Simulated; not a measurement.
# AgOs2: a trial structure relaxed

Where does AgOs2 go from the start given, 2H molybdenite type (P6_3/mmc, No. 194)?

Method: DFT PBE, scalar-relativistic, plane waves, PAW.

## (1) The starting structure

Symmetry: P6_3/mmc, No. 194, hexagonal system. Conventional cell: a = 2.953 Å, b = 2.953 Å, c = 11.486 Å, α = 90.00°, β = 90.00°, γ = 120.00°. Ag (site symmetry -6m2) has 6 Os at 2.21 Å as nearest neighbours. Os (site symmetry 3m) is surrounded by 3 Ag at 2.21 Å.

As a file:

```
CELL_PARAMETERS angstrom
2.95309 0.00000 0.00000
-1.47654 2.55745 0.00000
0.00000 0.00000 11.48631
ATOMIC_POSITIONS crystal
Ag 0.33333 0.66667 0.25000
Ag 0.66667 0.33333 0.75000
Os 0.33333 0.66667 0.62750
Os 0.66667 0.33333 0.12750
Os 0.33333 0.66667 0.87250
Os 0.66667 0.33333 0.37250
```

## (2) Quick check of gap, pressure and forces

File input.yaml:

```yaml
crystal:
  lattice:
    - [2.9530890479, 0.0, 0.0]
    - [-1.4765445239, 2.5574501351, 0.0]
    - [0.0, 0.0, 11.4863054247]
  atoms:
    - { symbol: Ag, position: [0.3333333333, 0.6666666667, 0.25] }
    - { symbol: Ag, position: [0.6666666667, 0.3333333333, 0.75] }
    - { symbol: Os, position: [0.3333333333, 0.6666666667, 0.6275] }
    - { symbol: Os, position: [0.6666666667, 0.3333333333, 0.1275] }
    - { symbol: Os, position: [0.3333333333, 0.6666666667, 0.8725] }
    - { symbol: Os, position: [0.6666666667, 0.3333333333, 0.3725] }
basis:
  ecutwfc: 420
kpoints:
  mp_grid: { grid: [6, 6, 2] }
hamiltonian:
  xc: pbe
scf:
  occupations: { method: gaussian, width: 0.1 }
  lower_state_search: "off"
output:
  forces: true
  stress: true
  eigenvalues: true
```

On the command line:

```sh
> dft run input.yaml --threads 1 --pin off --max-ram 2560MiB --backend cpu --events-out ev --progress --plain --runs-dir out
```

Log (excerpt; [...] marks lines left out):

```text
[...]
SCF converged after 7 iterations
Free energy (F): -60691.756362 eV
[...]
E sigma→0 (E₀):  -60691.743141 eV
Entropy (-TS):   -0.026441 eV (-4.407 meV/atom)
Fermi energy:    23.946635 eV
[...]
--- Forces (eV/Å), atoms counted from 1 ---
  atom   1  Ag    -0.00000000    -0.00000000     0.00000000
  atom   2  Ag     0.00000000     0.00000000     0.00000000
  atom   3  Os     0.00000000     0.00000000   -17.29168595
  atom   4  Os    -0.00000000    -0.00000000   -17.29168595
  atom   5  Os     0.00000000     0.00000000    17.29168595
  atom   6  Os    -0.00000000    -0.00000000    17.29168595
[...]
--- Stress (GPa, compression-positive) ---
      110.373198      -0.000000       0.000000
       -0.000000     110.373198       0.000000
        0.000000       0.000000     146.070742
  P = ⅓ Tr σ = 122.2724 GPa (1222.724 kbar)
--- Band table (eV; the first three rows and the last of 14) ---
[...]
```

Wall time 3.4 s (1 thread of Arm Neoverse V2, shared host); peak memory 0.37 GiB.

Read-out: pressure 122.3 GPa, largest force 17.29 eV/Å, gap on this mesh none (metal). Stress or forces are large, so a loose relaxation on a coarse mesh comes first.

(Part 1 of 4 ends here.)
